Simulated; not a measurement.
# Ga5N: from a guess to a relaxed structure, part 3 of 3

Where does this trial cell of Ga5N go when cell and atoms are let free?

DFT PBE, scalar-relativistic, plane waves, PAW.

**6. Variant: ecutwfc 22.0 Ry, chi_scale 0.1**

input.yaml reads:

```yaml
crystal:
  lattice:
    - [0.0, 3.8187974397, 3.8187974397]
    - [3.8187974397, 0.0, 3.8187974397]
    - [3.8187974397, 3.8187974397, 0.0]
  atoms:
    - { symbol: Ga, position: [0.75, 0.75, 0.75] }
    - { symbol: Ga, position: [0.3746087344, 0.3746087344, 0.8761737967] }
    - { symbol: Ga, position: [0.3746087344, 0.8761737967, 0.3746087344] }
    - { symbol: Ga, position: [0.8761737967, 0.3746087344, 0.3746087344] }
    - { symbol: Ga, position: [0.3746087344, 0.3746087344, 0.3746087344] }
    - { symbol: "N", position: [0.0, 0.0, 0.0], spin: 1.66 }
basis:
  ecutwfc: "22.0 Ry"
kpoints:
  mp_grid: { grid: [8, 8, 8] }
hamiltonian:
  xc: pbe
scf:
  occupations: { method: gaussian, width: 0.1 }
  initial_density: { chi_scale: 0.1 }
output:
  forces: true
  eigenvalues: true
  stress: true
magnetization:
  spin_polarized: true
```

Command:

```sh
dft run input.yaml --threads 1 --pin off --max-ram 2560MiB --backend cpu --events-out ev --progress --plain --runs-dir out
```

Standard output:

```text
Warning: basis.ecutwfc = 299.325248705868 eV is below the records' recommended 420 eV, and the density's cutoff is lower with it unless basis.ecutrho_ratio is high enough to keep the records' density cutoff: compare with a run at a higher cutoff
Warning: RAYON_NUM_THREADS=1 ignored (pool sized by the plan → 1); use --threads N
Engine: dft, x86_64-unknown-linux-gnu
Pseudopotentials: kind: paw
Pseudopotential: Ga, paw, valence charge 13, recommended cutoff 420 eV (normal), Ga.paw
Pseudopotential: N, paw, valence charge 5, recommended cutoff 420 eV (normal), N.paw
Functional definition: PBE
  parameter kappa = 0.804
  parameter beta = 0.06672455060314922
  exchange = pbe_x(kappa = kappa, mu = beta*pi^2/3)
  correlation = pbe_c(beta = beta)
Crystal: 6 atoms, lattice volume = 111.381 Å³
Basis set: ecut = 299.325248705868 eV, 1363 PW (Γ), exchange–correlation on 64×64×64 points (8 copies of the dense FFT grid, shifted against one another)
Bands: 43, of which v1, the nominal top of the filled ones, is band 35 counted from 1 (34 counted from 0)
Symmetry: 24 space group operations
Space group: F-43m (ITA 216), of the structure as read, at distance tolerance 4.8e-5 Å
Magnetic group: BNS 216.74 (UNI 1576), of the structure as read, at distance tolerance 4.8e-5 Å
k-points: 29 of 512 (time reversal used)
Non-local potential: Ga, projectors of the file, l = 0: 2, l = 1: 2, l = 2: 3, l = 3: 1
Non-local potential: N, projectors of the file, l = 0: 2, l = 1: 2, l = 2: 1
PAW form: soft (Blöchl's): semilocal exchange-correlation on the pseudo side does not see the compensation charge
PAW one-centre angular grid: Ga, 590 points (default); XC on 64 Gauss nodes
PAW one-centre angular grid: N, 110 points (default); XC on 64 Gauss nodes
Starting moments: Σ|m| = 1.66 μB on 1 of 6 sites
Initial wavefunctions: pseudopotential atomic-orbital guess
Functional: x = pbe(κ = 0.804, μ = 0.2195149727645171), c = pbe(β = 0.06672455060314922)
SCF iter   1: F=—  HF=-19294.670867 eV  |F-HF|=—  |Δ(HF+E_count)|=         —  Δρ=4.24e-2 (↑4.24e-2 ↓3.16e-2)  dr2=1.09e1  dr2_m=4.08e-2  M=1.467 μB ∫|m|=1.608 μB  β_m=0.30  ethr=3.10e-3  ⟨swp⟩=5.8  Hψ=9491  notcnv=0
preconditioner: auto → Kerker (q_TF=auto, 2.525 Å⁻¹)  [metal: Δε(μ)=0.030 eV  Ē_g=15.279 eV  σ=0.100 eV  W_gap=0.16  n_scr=26 (ndim 8)  ℏωp=29.4 eV  f_vac=0.000  D(μ)=3.04/eV (n_scr^D=14)]
spin=Collinear: Kerker preconditioning applied to the charge; magnetization (m = ρ↑ − ρ↓) channel mixes plain (no charge-response kernel on spin).
SCF iter   2: F=—  HF=-19293.433867 eV  |F-HF|=—  |Δ(HF+E_count)|=    1.24e0  Δρ=1.33e-2 (↑1.12e-2 ↓1.33e-2)  dr2=7.73e-1  dr2_m=1.33e-2  M=1.613 μB ∫|m|=1.774 μB  β_m=1.00  ethr=3.10e-3  ⟨swp⟩=2.1  Hψ=3899  notcnv=0  defer=84
spin-set hold released at iteration 2 (site moments show no strong build): the magnetisation degrees of freedom join the quasi-Newton model from the next iteration; the mixer history was kept
SCF iter   3: F=—  HF=-19293.343832 eV  |F-HF|=—  |Δ(HF+E_count)|=   9.00e-2  Δρ=8.71e-3 (↑8.71e-3 ↓7.98e-3)  dr2=2.91e-1  dr2_m=1.98e-3  M=1.600 μB ∫|m|=1.816 μB  β_m=0.09  ethr=1.10e-3  ⟨swp⟩=1.4  Hψ=2627  notcnv=0  defer=102
SCF iter   4: F=—  HF=-19293.310789 eV  |F-HF|=—  |Δ(HF+E_count)|=   3.30e-2  Δρ=6.62e-3 (↑6.62e-3 ↓6.23e-3)  dr2=1.94e-1  dr2_m=2.76e-4  M=1.607 μB ∫|m|=1.850 μB  β_m=0.23  ethr=4.15e-4  ⟨swp⟩=1.0  Hψ=2463  notcnv=0  defer=103
SCF iter   5: F=—  HF=-19293.265868 eV  |F-HF|=—  |Δ(HF+E_count)|=   4.49e-2  Δρ=3.52e-3 (↑2.39e-3 ↓3.52e-3)  dr2=4.56e-2  dr2_m=1.16e-3  M=1.598 μB ∫|m|=1.862 μB  β_m=0.36  ethr=2.77e-4  ⟨swp⟩=1.9  Hψ=2797  notcnv=0  defer=103
SCF iter   6: F=—  HF=-19293.254824 eV  |F-HF|=—  |Δ(HF+E_count)|=   1.10e-2  Δρ=1.31e-3 (↑8.85e-4 ↓1.31e-3)  dr2=2.36e-3  dr2_m=7.71e-4  M=1.593 μB ∫|m|=1.839 μB  β_m=0.49  ethr=6.51e-5  ⟨swp⟩=2.0  Hψ=3042  notcnv=0  defer=102
SCF iter   7: F=—  HF=-19293.255164 eV  |F-HF|=—  |Δ(HF+E_count)|=   3.40e-4  Δρ=4.46e-4 (↑4.46e-4 ↓4.25e-4)  dr2=2.09e-4  dr2_m=1.49e-4  M=1.583 μB ∫|m|=1.809 μB  β_m=0.75  ethr=3.37e-6  ⟨swp⟩=3.0  Hψ=4755  notcnv=0  defer=99
SCF iter   8: F=—  HF=-19293.255721 eV  |F-HF|=—  |Δ(HF+E_count)|=   5.57e-4  Δρ=2.41e-4 (↑8.07e-5 ↓2.41e-4)  dr2=2.63e-4  dr2_m=1.14e-5  M=1.569 μB ∫|m|=1.790 μB  β_m=0.87  ethr=2.99e-7  ⟨swp⟩=2.0  Hψ=3014  notcnv=0  defer=99
SCF iter   9: F=—  HF=-19293.255712 eV  |F-HF|=—  |Δ(HF+E_count)|=   8.70e-6  Δρ=6.39e-5 (↑4.61e-5 ↓6.39e-5)  dr2=2.74e-5  dr2_m=2.49e-7  M=1.568 μB ∫|m|=1.790 μB  β_m=0.88  ethr=2.99e-7  ⟨swp⟩=1.5  Hψ=2666  notcnv=0  defer=99
SCF iter  10: F=—  HF=-19293.255706 eV  |F-HF|=—  |Δ(HF+E_count)|=   5.89e-6  Δρ=2.59e-5 (↑2.59e-5 ↓2.19e-5)  dr2=4.47e-6  dr2_m=1.75e-8  M=1.568 μB ∫|m|=1.791 μB  β_m=0.78  ethr=3.91e-8  ⟨swp⟩=2.0  Hψ=3241  notcnv=0  defer=101
SCF iter  11: F=—  HF=-19293.255705 eV  |F-HF|=—  |Δ(HF+E_count)|=   9.93e-7  Δρ=1.21e-5 (↑1.19e-5 ↓1.21e-5)  dr2=4.09e-7  dr2_m=5.85e-8  M=1.568 μB ∫|m|=1.791 μB  β_m=0.78  ethr=6.39e-9  ⟨swp⟩=2.0  Hψ=4364  notcnv=0  defer=101
SCF iter  12: F=—  HF=-19293.255705 eV  |F-HF|=—  |Δ(HF+E_count)|=   6.84e-8  Δρ=8.52e-6 (↑4.06e-6 ↓8.52e-6)  dr2=9.02e-8  dr2_m=3.25e-8  M=1.568 μB ∫|m|=1.791 μB  β_m=0.89  ethr=1.43e-10  ⟨swp⟩=8.4  Hψ=8466  notcnv=0
SCF iter  13: F=-19293.255705 eV  HF=-19293.255705 eV  |F-HF|=1.01e-8  |Δ(HF+E_count)|=   2.33e-8  Δρ=2.73e-6 (↑7.90e-7 ↓2.73e-6)  dr2=1.46e-8  dr2_m=2.25e-9  M=1.568 μB ∫|m|=1.791 μB  ethr=1.29e-10  ⟨swp⟩=3.1  Hψ=6865  notcnv=0
SCF 1 converged in 13 iterations: F = -19293.255705 eV  dr2 = 1.46e-8
SCF converged after 13 iterations
Magnetization: 1.5683 μB (35.7842 up, 34.2158 down)
Absolute magnetization: 1.7835 μB (∫|ρ↑−ρ↓|, with the PAW one-centre terms)
Spin contamination: 0.2190 ħ² per cell (⟨S²⟩ above its minimum at these occupations)
Per-site moments (μB) at R_I (Å): [(0.021186823130985893, 1.3065049306281953), (0.0020329926052183455, 1.1103861853228334), (0.0020329926052185337, 1.1103861853228334), (0.0020329926052183272, 1.1103861853228334), (0.002032992605218615, 1.1103861853228334), (1.5553323186355232, 1.3057615943986576)]
Free energy (F): -19293.255705 eV
Harris-Foulkes:  -19293.255705 eV  (|F-HF|=1.01e-8)
Internal energy: -19293.239671 eV  (E = F + TS)
E sigma→0 (E₀):  -19293.247688 eV
Entropy (-TS):   -0.016035 eV (-2.672 meV/atom)
Fermi energy:    8.244650 eV
--- Per-component energies (eV) ---
  E_band       = -273.945498
  E_kinetic    = 692.045149
  E_local      = -9787.196303  (includes V_loc(G=0)·N_el)
  E_nonlocal   = 2174.093985
  E_hartree    = 4542.804271
  E_xc         = -403.540140
  E_vxc        = -362.035539  (∫ρ·V_xc dr)
  E_paw        = -10067.211919  (= ΣΔE_a)
  E_vpaw       = -2076.459174  (= ΣTr[D̂ρ^β])
  E_aug_tail   = 0.000020  (compensation charges beyond the density's cutoff)
  E_ewald      = -6444.234734
  E_smearing   = -0.016035  (= −TS)
  E_closure    = 0.000000  (closes the sum)
  Σ components = -19293.255705   (vs F -19293.255705, Δ=0.00e0)
--- Forces (eV/Å), atoms counted from 1 ---
  atom   1  Ga    -0.00000000    -0.00000000     0.00000000
  atom   2  Ga    -0.00771494    -0.00771494     0.00771494
  atom   3  Ga    -0.00771494     0.00771494    -0.00771494
  atom   4  Ga     0.00771494    -0.00771494    -0.00771494
  atom   5  Ga     0.00771494     0.00771494     0.00771494
  atom   6  N     -0.00000000    -0.00000000     0.00000000
  max |Σ_I F_I| component: 7.78e-17 eV/Å
--- Stress (GPa, compression-positive) ---
        0.471002      -0.000000      -0.000000
       -0.000000       0.471002       0.000000
       -0.000000       0.000000       0.471002
  P = ⅓ Tr σ = 0.4710 GPa (4.710 kbar)
--- Band table (eV; the first three rows and the last of 58) ---
  k-point 0 ↑: bands = ["-7.3492", "-7.1491", "-7.1491", "-7.1491", "-7.1102", "-7.1102", "-6.9431", "-6.9431", "-6.9431", "-6.7844", "-6.7844", "-6.7751", "-6.7751", "-6.7751", "-6.7418", "-6.7418", "-6.7418", "-6.6604", "-6.6604", "-6.6575", "-6.6575", "-6.6575", "-6.5876", "-6.5876", "-6.5876", "-5.4572", "-1.7993", "3.7546", "5.0881", "5.0881", "5.0881", "5.1679", "5.5490", "5.5490", "5.5490", "6.9822", "6.9822", "6.9822", "8.8642", "8.8642", "12.3459", "12.3459", "12.3459"]
  k-point 1 ↑: bands = ["-7.3305", "-7.1422", "-7.1357", "-7.1357", "-7.0973", "-7.0973", "-6.9431", "-6.9365", "-6.9365", "-6.7890", "-6.7890", "-6.7743", "-6.7743", "-6.7734", "-6.7516", "-6.7363", "-6.7363", "-6.6622", "-6.6622", "-6.6570", "-6.6477", "-6.6477", "-6.5995", "-6.5995", "-6.5820", "-5.4317", "-1.7463", "3.1153", "4.3862", "4.8320", "4.8320", "5.2296", "5.8141", "5.8141", "6.5277", "6.8465", "6.8465", "7.7904", "9.2096", "9.2096", "11.9875", "12.5273", "12.5273"]
  k-point 2 ↑: bands = ["-7.2891", "-7.1258", "-7.1206", "-7.1206", "-7.0570", "-7.0570", "-6.9486", "-6.9240", "-6.9240", "-6.8100", "-6.8100", "-6.7971", "-6.7765", "-6.7740", "-6.7740", "-6.7391", "-6.7391", "-6.6796", "-6.6796", "-6.6643", "-6.6523", "-6.6523", "-6.6334", "-6.6334", "-6.5822", "-5.3698", "-1.5844", "1.9486", "3.8837", "4.5771", "4.5771", "5.5484", "5.6702", "5.6702", "7.1557", "7.1557", "7.3941", "9.5233", "9.8170", "9.8170", "11.4041", "12.9670", "12.9670"]
  k-point 28 ↓: bands = ["-7.0818", "-7.0741", "-7.0732", "-7.0713", "-6.9526", "-6.9496", "-6.9365", "-6.9351", "-6.8904", "-6.8678", "-6.8543", "-6.8456", "-6.8454", "-6.8202", "-6.7853", "-6.7772", "-6.7316", "-6.7257", "-6.7082", "-6.7043", "-6.6676", "-6.6563", "-6.6481", "-6.6410", "-6.6399", "-2.9876", "-0.1487", "-0.0671", "1.3876", "3.5750", "5.6062", "6.3292", "6.3450", "8.8196", "9.0836", "9.3561", "9.9609", "10.7382", "10.9374", "11.2376", "12.2040", "12.5429", "13.7460"]
```

Wall time 38 s (1 thread of Intel Xeon at 2.50GHz (Skylake/Cascade Lake), shared host); peak memory 0.41 GiB.

```tsv
run	ending	energy change	pressure (GPa)	gap (eV)	abs. moment (μB)	force (eV/Å)	cycles	time
step 5	converged	0	0.0	0.00	1.80	0.00	-	2.9 min
variant	converged	+139.6 meV/atom	0.5	0.00	1.78	0.01	13	38 s
```

Changing the cutoff and start moves the energy by +139.6 meV/atom, and the pressure goes from 0.0 to 0.5 GPa. The lower cutoff gives the higher energy: the smaller basis describes the state less well. The log warns that the cutoff is under what these potentials recommend, so the shift is basis error. The variant is not converged in its settings.

**7. Summary of results**

This closing draws on all 3 parts. Changes of volume or cell count from the first structure of part 1.

| quantity | value |
| --- | --- |
| symmetry at the end (tolerance 0.05 Å) | space group F-43m (No. 216) |
| conventional cell | a = 7.638 Å, b = 7.638 Å, c = 7.638 Å, α = 90.00°, β = 90.00°, γ = 90.00° |
| volume | 18.56 Å³/atom |
| energy over the elements (uncorrected; H, N, O, F and Cl as molecules) | +0.84 eV/atom |
| gap on the mesh | none (metal) |
| total moment | 1.58 μB/cell |

What this shows: The space group F-43m (No. 216) is kept, and the volume per atom grows by 10.9 % from the first guess. The formation energy is positive, so the separate elements lie lower. No finished test with a distortion of lower symmetry is shown, so the end may be a saddle point. Other magnetic orders were not searched.
